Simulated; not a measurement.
# Be4ZnTe: one candidate of a structure search

Where does this trial cell of Be4ZnTe go when cell and atoms are let free?

Method: DFT PBE, scalar-relativistic, plane waves, PAW.

## 1. Starting point

It takes space group F-43m (No. 216, cubic). Conventional cell: a = 6.579 Å, b = 6.579 Å, c = 6.579 Å, α = 90.00°, β = 90.00°, γ = 90.00°. Be (site symmetry 3m) is surrounded by 6 Be at 2.31 to 2.34 Å and 3 Te at 2.73 Å and 3 Zn at 2.73 Å. Around Zn (site symmetry -43m) lie 12 Be at 2.73 Å and 4 Te at 2.85 Å. Te (site symmetry -43m) has 12 Be at 2.73 Å and 4 Zn at 2.85 Å in its first shell of neighbours.

Structure file:

```cif
data_structure
_symmetry_space_group_name_H-M 'P 1'
_symmetry_Int_Tables_number 1
_cell_length_a 4.6520
_cell_length_b 4.6520
_cell_length_c 4.6520
_cell_angle_alpha 60.000
_cell_angle_beta 60.000
_cell_angle_gamma 60.000
_cell_volume 71.19
loop_
_atom_site_label
_atom_site_type_symbol
_atom_site_fract_x
_atom_site_fract_y
_atom_site_fract_z
_atom_site_occupancy
Be1 Be 0.87202 0.37599 0.37599 1
Be2 Be 0.37599 0.37599 0.37599 1
Be3 Be 0.37599 0.87202 0.37599 1
Be4 Be 0.37599 0.37599 0.87202 1
Zn1 Zn 0.00000 0.00000 0.00000 1
Te1 Te 0.75000 0.75000 0.75000 1
```

A structure generator made this guess: species swapped into a database cell of DyCu4Ag (F-43m, No. 216), with Zn on the Dy sites, Be on the Cu sites and Te on the Ag sites. The dimensions are guesses.

## 2. A first look at the guess

The input, input.yaml:

```yaml
crystal:
  lattice:
    - [0.0, 3.28948393, 3.28948393]
    - [3.28948393, 0.0, 3.28948393]
    - [3.28948393, 3.28948393, 0.0]
  atoms:
    - { symbol: Be, position: [0.87202328, 0.37599224, 0.37599224] }
    - { symbol: Be, position: [0.37599224, 0.37599224, 0.37599224] }
    - { symbol: Be, position: [0.37599224, 0.87202328, 0.37599224] }
    - { symbol: Be, position: [0.37599224, 0.37599224, 0.87202328] }
    - { symbol: Zn, position: [0.0, 0.0, 0.0] }
    - { symbol: Te, position: [0.75, 0.75, 0.75] }
basis:
  ecutwfc: 420
kpoints:
  mp_grid: { grid: [4, 4, 4] }
hamiltonian:
  xc: pbe
scf:
  occupations: { method: gaussian, width: 0.1 }
  lower_state_search: "off"
output:
  forces: true
  stress: true
  eigenvalues: true
```

On the command line:

```bash
> dft run input.yaml --threads 1 --pin off --max-ram 2560MiB --backend cpu --events-out ev --progress --plain --runs-dir out
```

What it wrote, shortened:

```text
Warning: RAYON_NUM_THREADS=1 ignored (pool sized by the plan → 1); use --threads N
[...]
Pseudopotentials: kind: paw
Pseudopotential: Be, paw, valence charge 2, recommended cutoff 420 eV (normal), Be.paw
Pseudopotential: Zn, paw, valence charge 12, recommended cutoff 420 eV (normal), Zn.paw
Pseudopotential: Te, paw, valence charge 16, recommended cutoff 420 eV (normal), Te.paw
Functional definition: PBE
[...]
Crystal: 6 atoms, lattice volume = 71.189 Å³
Basis set: ecut = 420 eV, 1411 PW (Γ), exchange–correlation on 64×64×64 points (8 copies of the dense FFT grid, shifted against one another)
Bands: 24, of which v1, the nominal top of the filled ones, is band 18 counted from 1 (17 counted from 0)
Symmetry: 24 space group operations
Space group: F-43m (ITA 216), of the structure as read, at distance tolerance 4.1e-5 Å
k-points: 8 of 64 (time reversal used)
[...]
SCF iter   1: F=—  HF=-10666.899451 eV  |F-HF|=—  |Δ(HF+E_count)|=         —  Δρ=4.88e-3  dr2=3.09e-2  ethr=1.77e-3  ⟨swp⟩=7.4  Hψ=1033  notcnv=0
[...]
SCF iter   7: F=-10666.889777 eV  HF=-10666.889777 eV  |F-HF|=1.50e-9  |Δ(HF+E_count)|=   8.33e-8  Δρ=3.47e-6  dr2=4.44e-9  ethr=2.78e-10  ⟨swp⟩=7.1  Hψ=844  notcnv=0
[...]
SCF converged after 7 iterations
Free energy (F): -10666.889777 eV
[...]
E sigma→0 (E₀):  -10666.887366 eV
Entropy (-TS):   -0.004821 eV (-0.804 meV/atom)
Fermi energy:    11.837238 eV
[...]
--- Forces (eV/Å), atoms counted from 1 ---
  atom   1  Be    -0.21873226     0.21873226     0.21873226
  atom   2  Be    -0.21873226    -0.21873226    -0.21873226
  atom   3  Be     0.21873226    -0.21873226     0.21873226
  atom   4  Be     0.21873226     0.21873226    -0.21873226
  atom   5  Zn     0.00000000    -0.00000000    -0.00000000
  atom   6  Te     0.00000000    -0.00000000    -0.00000000
[...]
--- Stress (GPa, compression-positive) ---
        7.998486       0.000000      -0.000000
        0.000000       7.998486       0.000000
       -0.000000       0.000000       7.998486
  P = ⅓ Tr σ = 7.9985 GPa (79.985 kbar)
--- Band table (eV; the first three rows and the last of 8) ---
  k-point 0: bands = ["-26.8405", "-26.8405", "-26.8405", "-26.8385", "-26.8385", "-3.0906", "3.4531", "3.4531", "3.4531", "3.7077", "3.7077", "6.1275", "7.0051", "7.0051", "7.0051", "7.9927", "9.5759", "9.5759", "9.5759", "11.6992", "11.6992", "12.5195", "13.6882", "13.6882"]
[...]
```

Wall time 1.9 s (1 thread of Arm Neoverse V1, shared host); peak memory 0.3 GiB.

From the probe: pressure 8.0 GPa, largest force 0.38 eV/Å, gap on this mesh none (metal). A cheap, loose relaxation comes first.

## 3. Rough relaxation on the coarse mesh

Edit input.yaml of step 2 so:

```diff
@@ -25 +25,6 @@
   eigenvalues: true
+relax:
+  adjacent_minimum: "off"
+  f_tol: 0.04
+  max_steps: 70
+  cell: { stress_tol: 0.4 }
```

On the command line:

```bash
> dft run input.yaml --threads 1 --pin off --max-ram 2560MiB --backend cpu --events-out ev --progress --plain --runs-dir out
```

What it wrote:

```text
Warning: RAYON_NUM_THREADS=1 ignored (pool sized by the plan → 1); use --threads N
Engine: dft, aarch64-unknown-linux-gnu
[... 5 set-up lines as earlier in the session ...]
  parameter kappa = 0.804
  parameter beta = 0.06672455060314922
  exchange = pbe_x(kappa = kappa, mu = beta*pi^2/3)
  correlation = pbe_c(beta = beta)
Crystal: 6 atoms, lattice volume = 71.189 Å³
Basis set: ecut = 420 eV, 1411 PW (Γ), exchange–correlation on 64×64×64 points (8 copies of the dense FFT grid, shifted against one another)
Bands: 24, of which v1, the nominal top of the filled ones, is band 18 counted from 1 (17 counted from 0)
[... 2 set-up lines as earlier in the session ...]
k-points: 8 of 64 (time reversal used)
Non-local potential: Be, projectors of the file, l = 0: 2, l = 1: 2, l = 2: 1
Non-local potential: Zn, projectors of the file, l = 0: 2, l = 1: 2, l = 2: 3, l = 3: 1
Non-local potential: Te, projectors of the file, l = 0: 2, l = 1: 2, l = 2: 2, l = 3: 2
PAW form: soft (Blöchl's): semilocal exchange-correlation on the pseudo side does not see the compensation charge
PAW one-centre angular grid: Be, 110 points (default); XC on 64 Gauss nodes
PAW one-centre angular grid: Zn, 590 points (default); XC on 64 Gauss nodes
PAW one-centre angular grid: Te, 590 points (default); XC on 64 Gauss nodes
Initial density: superposition of atomic densities (neutral atoms: chi_scale 0, normalization atom), corrected by the library's trained network
Initial wavefunctions: pseudopotential atomic-orbital guess
Functional: x = pbe(κ = 0.804, μ = 0.2195149727645171), c = pbe(β = 0.06672455060314922)
SCF iter   1: F=—  HF=-10666.899452 eV  |F-HF|=—  |Δ(HF+E_count)|=         —  Δρ=4.88e-3  dr2=3.09e-2  ethr=1.77e-3  ⟨swp⟩=7.4  Hψ=1033  notcnv=0
preconditioner: auto → none  [insulator: Δε(μ)=0.240 eV  Ē_g=9.299 eV  σ=0.100 eV  W_gap=0.90  n_scr=14 (ndim 8)  ℏωp=22.4 eV  f_vac=0.000  D(μ)=0.98/eV (n_scr^D=0)  ε∞_Penn≈6.8]
SCF iter   2: F=—  HF=-10666.891904 eV  |F-HF|=—  |Δ(HF+E_count)|=   7.55e-3  Δρ=2.84e-3  dr2=5.04e-3  ethr=8.58e-5  ⟨swp⟩=2.1  Hψ=386  notcnv=0  defer=5
SCF iter   3: F=—  HF=-10666.889797 eV  |F-HF|=—  |Δ(HF+E_count)|=   2.11e-3  Δρ=1.24e-3  dr2=6.87e-4  ethr=1.40e-5  ⟨swp⟩=2.1  Hψ=285  notcnv=0  defer=5
SCF iter   4: F=—  HF=-10666.889678 eV  |F-HF|=—  |Δ(HF+E_count)|=   1.18e-4  Δρ=4.03e-4  dr2=7.75e-5  ethr=1.91e-6  ⟨swp⟩=2.1  Hψ=273  notcnv=0  defer=5
SCF iter   5: F=—  HF=-10666.889774 eV  |F-HF|=—  |Δ(HF+E_count)|=   9.60e-5  Δρ=1.46e-4  dr2=6.00e-6  ethr=2.15e-7  ⟨swp⟩=2.6  Hψ=273  notcnv=0  defer=5
SCF iter   6: F=—  HF=-10666.889777 eV  |F-HF|=—  |Δ(HF+E_count)|=   2.46e-6  Δρ=3.16e-5  dr2=2.44e-7  ethr=1.67e-8  ⟨swp⟩=1.2  Hψ=205  notcnv=0  defer=5
SCF iter   7: F=-10666.889777 eV  HF=-10666.889777 eV  |F-HF|=1.45e-9  |Δ(HF+E_count)|=   8.28e-8  Δρ=3.40e-6  dr2=4.34e-9  ethr=2.78e-10  ⟨swp⟩=7.1  Hψ=845  notcnv=0
SCF 1 converged in 7 iterations: F = -10666.889777 eV  dr2 = 4.34e-9
relax step   1: F+E_penalty+E_count = -10666.88977702 eV  Δ(F+E_penalty+E_count) = +0.000e0 eV  max|allowed force component| = 2.187e-1 eV/Å  Δτ_max = 0.0000 Å  P = +7.998 GPa  Ω = 71.189 Å³  (7 SCF iters, dr2 threshold 1.00e-7 eV, accepted)
Crystal: 6 atoms, lattice volume = 78.328 Å³
Basis set: ecut = 420 eV, 1471 PW (Γ), exchange–correlation on 64×64×64 points (8 copies of the dense FFT grid, shifted against one another)
Initial density: handed on by an earlier stage of this run
Initial wavefunctions: those handed on with the density
iter 1 solved again at ethr=5.64e-4 eV; its pass at ethr=3.10e-3 eV (dr2=2.03e-1 eV) is discarded
SCF iter   1: F=—  HF=-10667.104128 eV  |F-HF|=—  |Δ(HF+E_count)|=         —  Δρ=9.78e-3  dr2=2.05e-1  ethr=5.64e-4  ⟨swp⟩=1.0  Hψ=1197  notcnv=0
preconditioner: auto → none  [insulator: Δε(μ)=0.132 eV  Ē_g=9.031 eV  σ=0.100 eV  W_gap=0.60  n_scr=14 (ndim 8)  ℏωp=21.4 eV  f_vac=0.000  D(μ)=1.71/eV (n_scr^D=14)  ε∞_Penn≈6.6]
SCF iter   2: F=—  HF=-10667.046645 eV  |F-HF|=—  |Δ(HF+E_count)|=   5.75e-2  Δρ=5.22e-3  dr2=2.83e-2  ethr=5.64e-4  ⟨swp⟩=2.8  Hψ=349  notcnv=0
SCF iter   3: F=—  HF=-10667.036002 eV  |F-HF|=—  |Δ(HF+E_count)|=   1.06e-2  Δρ=1.83e-3  dr2=1.75e-3  ethr=7.85e-5  ⟨swp⟩=2.0  Hψ=364  notcnv=0  defer=1
SCF iter   4: F=—  HF=-10667.035419 eV  |F-HF|=—  |Δ(HF+E_count)|=   5.83e-4  Δρ=4.09e-4  dr2=8.00e-5  ethr=4.85e-6  ⟨swp⟩=2.0  Hψ=277  notcnv=0  defer=1
SCF iter   5: F=—  HF=-10667.035437 eV  |F-HF|=—  |Δ(HF+E_count)|=   1.86e-5  Δρ=1.94e-4  dr2=1.36e-5  ethr=2.22e-7  ⟨swp⟩=2.0  Hψ=318  notcnv=0  defer=1
SCF iter   6: F=-10667.035432 eV  HF=-10667.035432 eV  |F-HF|=7.44e-8  |Δ(HF+E_count)|=   5.20e-6  Δρ=2.95e-5  dr2=3.55e-7  ethr=1.67e-9  ⟨swp⟩=7.2  Hψ=1112  notcnv=0
SCF 2 converged in 6 iterations: F = -10667.035432 eV  dr2 = 3.55e-7
relax step   2: F+E_penalty+E_count = -10667.03543222 eV  Δ(F+E_penalty+E_count) = -1.457e-1 eV  max|allowed force component| = 1.148e-1 eV/Å  Δτ_max = 0.0199 Å  P = -1.588 GPa  Ω = 78.328 Å³  energy of the carried Pulay correction = -2.695e-3 eV  (6 SCF iters, dr2 threshold 6.00e-7 eV, accepted)
Crystal: 6 atoms, lattice volume = 77.244 Å³
Basis set: ecut = 420 eV, 1459 PW (Γ), exchange–correlation on 64×64×64 points (8 copies of the dense FFT grid, shifted against one another)
iter 1 solved again at ethr=1.40e-5 eV; its pass at ethr=3.10e-3 eV (dr2=5.03e-3 eV) is discarded
SCF iter   1: F=—  HF=-10667.049460 eV  |F-HF|=—  |Δ(HF+E_count)|=         —  Δρ=1.53e-3  dr2=5.25e-3  ethr=1.40e-5  ⟨swp⟩=2.0  Hψ=1033  notcnv=0
preconditioner: auto → none  [insulator: Δε(μ)=0.151 eV  Ē_g=8.909 eV  σ=0.100 eV  W_gap=0.70  n_scr=14 (ndim 8)  ℏωp=21.5 eV  f_vac=0.000  D(μ)=1.42/eV (n_scr^D=8)  ε∞_Penn≈6.8]
SCF iter   2: F=—  HF=-10667.047870 eV  |F-HF|=—  |Δ(HF+E_count)|=   1.59e-3  Δρ=7.04e-4  dr2=5.23e-4  ethr=1.40e-5  ⟨swp⟩=2.0  Hψ=285  notcnv=0
SCF iter   3: F=—  HF=-10667.047733 eV  |F-HF|=—  |Δ(HF+E_count)|=   1.37e-4  Δρ=2.63e-4  dr2=4.00e-5  ethr=1.45e-6  ⟨swp⟩=2.0  Hψ=288  notcnv=0
SCF iter   4: F=—  HF=-10667.047720 eV  |F-HF|=—  |Δ(HF+E_count)|=   1.29e-5  Δρ=4.72e-5  dr2=8.99e-7  ethr=1.11e-7  ⟨swp⟩=2.0  Hψ=284  notcnv=0
SCF iter   5: F=-10667.047720 eV  HF=-10667.047720 eV  |F-HF|=7.91e-8  |Δ(HF+E_count)|=   5.03e-7  Δρ=2.93e-5  dr2=2.14e-7  ethr=1.67e-9  ⟨swp⟩=6.5  Hψ=944  notcnv=0
SCF 3 converged in 5 iterations: F = -10667.047720 eV  dr2 = 2.14e-7
relax step   3: F+E_penalty+E_count = -10667.04771956 eV  Δ(F+E_penalty+E_count) = -1.229e-2 eV  max|allowed force component| = 8.154e-2 eV/Å  Δτ_max = 0.0073 Å  P = -0.394 GPa  Ω = 77.244 Å³  energy of the carried Pulay correction = -2.302e-3 eV  (5 SCF iters, dr2 threshold 6.00e-7 eV, accepted)
Crystal: 6 atoms, lattice volume = 77.047 Å³
iter 1 solved again at ethr=2.59e-5 eV; its pass at ethr=3.10e-3 eV (dr2=9.33e-3 eV) is discarded
SCF iter   1: F=—  HF=-10667.056864 eV  |F-HF|=—  |Δ(HF+E_count)|=         —  Δρ=2.08e-3  dr2=9.60e-3  ethr=2.59e-5  ⟨swp⟩=1.8  Hψ=929  notcnv=0
preconditioner: auto → none  [insulator: Δε(μ)=0.172 eV  Ē_g=8.946 eV  σ=0.100 eV  W_gap=0.77  n_scr=14 (ndim 8)  ℏωp=21.6 eV  f_vac=0.000  D(μ)=1.28/eV (n_scr^D=8)  ε∞_Penn≈6.8]
SCF iter   2: F=—  HF=-10667.053281 eV  |F-HF|=—  |Δ(HF+E_count)|=   3.58e-3  Δρ=3.05e-4  dr2=1.30e-4  ethr=2.59e-5  ⟨swp⟩=2.0  Hψ=240  notcnv=0
SCF iter   3: F=—  HF=-10667.053288 eV  |F-HF|=—  |Δ(HF+E_count)|=   7.17e-6  Δρ=1.20e-4  dr2=1.06e-5  ethr=3.61e-7  ⟨swp⟩=2.0  Hψ=291  notcnv=0
SCF iter   4: F=—  HF=-10667.053287 eV  |F-HF|=—  |Δ(HF+E_count)|=   1.55e-6  Δρ=5.83e-5  dr2=1.35e-6  ethr=2.94e-8  ⟨swp⟩=2.4  Hψ=270  notcnv=0
SCF iter   5: F=-10667.053287 eV  HF=-10667.053287 eV  |F-HF|=3.08e-7  |Δ(HF+E_count)|=   4.39e-7  Δρ=2.86e-5  dr2=3.25e-7  ethr=1.15e-9  ⟨swp⟩=6.8  Hψ=922  notcnv=0
SCF 4 converged in 5 iterations: F = -10667.053287 eV  dr2 = 3.25e-7
relax step   4: F+E_penalty+E_count = -10667.05328699 eV  Δ(F+E_penalty+E_count) = -5.567e-3 eV  max|allowed force component| = 1.020e-3 eV/Å  Δτ_max = 0.0180 Å  P = -0.088 GPa  Ω = 77.047 Å³  energy of the carried Pulay correction = -2.230e-3 eV  (5 SCF iters, dr2 threshold 4.16e-7 eV, accepted)
Initial wavefunctions: pseudopotential atomic-orbital guess (no wavefunctions were taken with the density)
iter 1 solved again at ethr=1.74e-7 eV; its pass at ethr=3.10e-3 eV (dr2=6.25e-5 eV) is discarded
SCF iter   1: F=—  HF=-10667.054871 eV  |F-HF|=—  |Δ(HF+E_count)|=         —  Δρ=5.28e-4  dr2=6.54e-6  ethr=1.74e-7  ⟨swp⟩=3.0  Hψ=1517  notcnv=0
preconditioner: auto → none  [insulator: Δε(μ)=0.164 eV  Ē_g=8.949 eV  σ=0.100 eV  W_gap=0.74  n_scr=14 (ndim 8)  ℏωp=21.6 eV  f_vac=0.000  D(μ)=1.33/eV (n_scr^D=8)  ε∞_Penn≈6.8]
SCF iter   2: F=—  HF=-10667.055286 eV  |F-HF|=—  |Δ(HF+E_count)|=   4.15e-4  Δρ=2.74e-4  dr2=3.86e-6  ethr=1.82e-8  ⟨swp⟩=2.6  Hψ=342  notcnv=0
SCF iter   3: F=—  HF=-10667.055403 eV  |F-HF|=—  |Δ(HF+E_count)|=   1.17e-4  Δρ=9.50e-5  dr2=4.21e-6  ethr=1.07e-8  ⟨swp⟩=2.0  Hψ=288  notcnv=0
SCF iter   4: F=—  HF=-10667.055410 eV  |F-HF|=—  |Δ(HF+E_count)|=   7.09e-6  Δρ=1.81e-5  dr2=1.96e-8  ethr=1.07e-8  ⟨swp⟩=2.0  Hψ=287  notcnv=0
SCF iter   5: F=—  HF=-10667.055413 eV  |F-HF|=—  |Δ(HF+E_count)|=   2.89e-6  Δρ=4.03e-6  dr2=1.83e-9  ethr=1.07e-11  ⟨swp⟩=5.6  Hψ=803  notcnv=0
SCF iter   6: F=-10667.055413 eV  HF=-10667.055413 eV  |F-HF|=1.97e-9  |Δ(HF+E_count)|=   2.39e-8  Δρ=1.16e-6  dr2=1.75e-10  ethr=5.08e-12  ⟨swp⟩=2.2  Hψ=659  notcnv=0
SCF 5 converged in 6 iterations: F = -10667.055413 eV  dr2 = 1.75e-10
relax step   5: F+E_penalty+E_count = -10667.05541320 eV  Δ(F+E_penalty+E_count) = -2.126e-3 eV  max|allowed force component| = 1.080e-3 eV/Å  Δτ_max = 0.0000 Å  P = -0.086 GPa  Ω = 77.047 Å³  stress off target by 8.60e-2 GPa  SCF on the basis re-selected at this cell (its energy is not comparable with the rows above)  (6 SCF iters)
basis re-selected at this cell: Δ(F+E_penalty+E_count) = -2.126e-3 eV, ΔP = +0.002 GPa vs the last step (what re-selecting the basis moved, of the pressure what is left beyond the Pulay correction that the steps carried, after the strain that the cell walked since its last selection, with what the two solves' SCF thresholds leave and, on support functions, any second-order correction that the steps lacked; it is no measure of the basis error at this ecutwfc). This SCF's stress stands 8.60e-2 GPa from its target on what of the cell is left free (relax.cell.stress_tol is 4.00e-1 GPa) and its largest allowed force component is 1.08e-3 eV/Å (relax.f_tol is 4.00e-2 eV/Å): within both
SCF converged after 6 iterations
Free energy (F): -10667.055413 eV
Harris-Foulkes:  -10667.055413 eV  (|F-HF|=1.97e-9)
Internal energy: -10667.048772 eV  (E = F + TS)
E sigma→0 (E₀):  -10667.052092 eV
Entropy (-TS):   -0.006641 eV (-1.107 meV/atom)
Fermi energy:    10.763933 eV
--- Per-component energies (eV) ---
  E_band       = -170.431287
  E_kinetic    = 387.309411
  E_local      = -3175.983994  (includes V_loc(G=0)·N_el)
  E_nonlocal   = 317.598834
  E_hartree    = 1656.844894
  E_xc         = -338.958122
  E_vxc        = -237.299798  (∫ρ·V_xc dr)
  E_paw        = -6724.279188  (= ΣΔE_a)
  E_vpaw       = -775.745453  (= ΣTr[D̂ρ^β])
  E_aug_tail   = -0.000507  (compensation charges beyond the density's cutoff)
  E_ewald      = -2789.580102
  E_smearing   = -0.006641  (= −TS)
  E_closure    = -0.000000  (closes the sum)
  Σ components = -10667.055413   (vs F -10667.055413, Δ=0.00e0)
--- Forces (eV/Å), atoms counted from 1 ---
  atom   1  Be     0.00107969    -0.00107969    -0.00107969
  atom   2  Be     0.00107969     0.00107969     0.00107969
  atom   3  Be    -0.00107969     0.00107969    -0.00107969
  atom   4  Be    -0.00107969    -0.00107969     0.00107969
  atom   5  Zn     0.00000000    -0.00000000    -0.00000000
  atom   6  Te     0.00000000    -0.00000000    -0.00000000
  max |Σ_I F_I| component: 1.01e-16 eV/Å
--- Stress (GPa, compression-positive) ---
       -0.085985      -0.000000      -0.000000
       -0.000000      -0.085985      -0.000000
       -0.000000       0.000000      -0.085985
  P = ⅓ Tr σ = -0.0860 GPa (-0.860 kbar)
--- Band table (eV; the first three rows and the last of 8) ---
  k-point 0: bands = ["-27.8120", "-27.8120", "-27.8120", "-27.8096", "-27.8096", "-3.6213", "2.6280", "2.6280", "2.6280", "2.8315", "2.8315", "4.8097", "6.1607", "6.1607", "6.1607", "7.3013", "8.6997", "8.6997", "8.6997", "10.6974", "10.6974", "11.0272", "12.3187", "12.3187"]
  k-point 1: bands = ["-27.8119", "-27.8119", "-27.8119", "-27.8096", "-27.8096", "-3.3011", "2.2173", "2.6589", "2.6589", "2.8381", "2.8381", "3.4522", "5.7436", "5.7436", "5.8707", "7.2392", "8.6593", "8.6593", "9.6107", "10.8616", "10.8616", "13.1542", "14.3145", "14.3145"]
  k-point 2: bands = ["-27.8119", "-27.8118", "-27.8118", "-27.8095", "-27.8095", "-2.8817", "1.3609", "2.6739", "2.6739", "2.8686", "2.8686", "2.9189", "5.4189", "5.4189", "5.7241", "6.9821", "8.3018", "8.3018", "11.4023", "12.6460", "12.6460", "13.2840", "14.2657", "14.2657"]
  k-point 7: bands = ["-27.8118", "-27.8118", "-27.8115", "-27.8096", "-27.8094", "-2.6073", "2.1793", "2.3371", "2.6495", "2.8648", "2.9460", "2.9548", "3.1264", "3.3723", "6.8991", "8.0708", "8.6453", "9.3624", "12.7909", "13.0987", "13.4032", "14.0681", "14.6095", "14.7854"]
--- Relaxed structure (4 steps of the walk, 4 accepted, 1 SCFs on fresh bases) ---
  F+E_penalty+E_count = -10667.05541320 eV   max|allowed force component| = 1.080e-3 eV/Å   (the final SCF, on the basis selected at the relaxed cell)
  cell:  # Å, volume = 77.0470 Å³
    - [-1.783295094756935e-33, 3.377344164240989, 3.377344164240989]
    - [3.377344164240989, -1.6686918387177814e-33, 3.377344164240989]
    - [3.377344164240989, 3.377344164240989, 3.808833339772338e-33]
  atoms:
    - { symbol: Be, position: [0.8839102728634572, 0.37202990904551403, 0.37202990904551403] }
    - { symbol: Be, position: [0.37202990904551403, 0.37202990904551403, 0.37202990904551403] }
    - { symbol: Be, position: [0.37202990904551403, 0.8839102728634572, 0.37202990904551403] }
    - { symbol: Be, position: [0.37202990904551403, 0.37202990904551403, 0.8839102728634572] }
    - { symbol: Zn, position: [6.372197720809825e-19, -2.1973095589004684e-20, -3.2959643383498937e-19] }
    - { symbol: Te, position: [0.75, 0.75, 0.75] }
```

Run time: 11 s. Hardware: 1 thread of Arm Neoverse V1, shared host; peak memory 0.32 GiB.

Step by step:

```csv
step,E - E(step 1) (eV/cell),largest force component (eV/Å),pressure (GPa),volume (Å³)
1,0.0000,0.2187,8.00,71.19
2,-0.1457,0.1148,-1.59,78.33
3,-0.1579,0.0815,-0.39,77.24
4,-0.1635,0.0010,-0.09,77.05
5,-0.1656,0.0011,-0.09,77.05
```

Step 1 is the start. Step 5 repeats the geometry before it on a plane-wave basis chosen anew for that cell, so its energy need not be comparable with the rows above.

Lengths and angles in the start's conventional setting:

|  | before | after | change |
| --- | --- | --- | --- |
| a (Å) | 6.579 | 6.755 | +2.7 % |
| b (Å) | 6.579 | 6.755 | +2.7 % |
| c (Å) | 6.579 | 6.755 | +2.7 % |
| volume (Å³/atom) | 11.86 | 12.84 | +8.2 % |
| shortest distance (Å) | 2.308 | 2.331 | +1.0 % |
| space group (0.01 Å) | F-43m | F-43m | same |

The run keeps the 24 symmetry operations of the start, so it could not have lowered the symmetry.

[end of part 1 of 2]
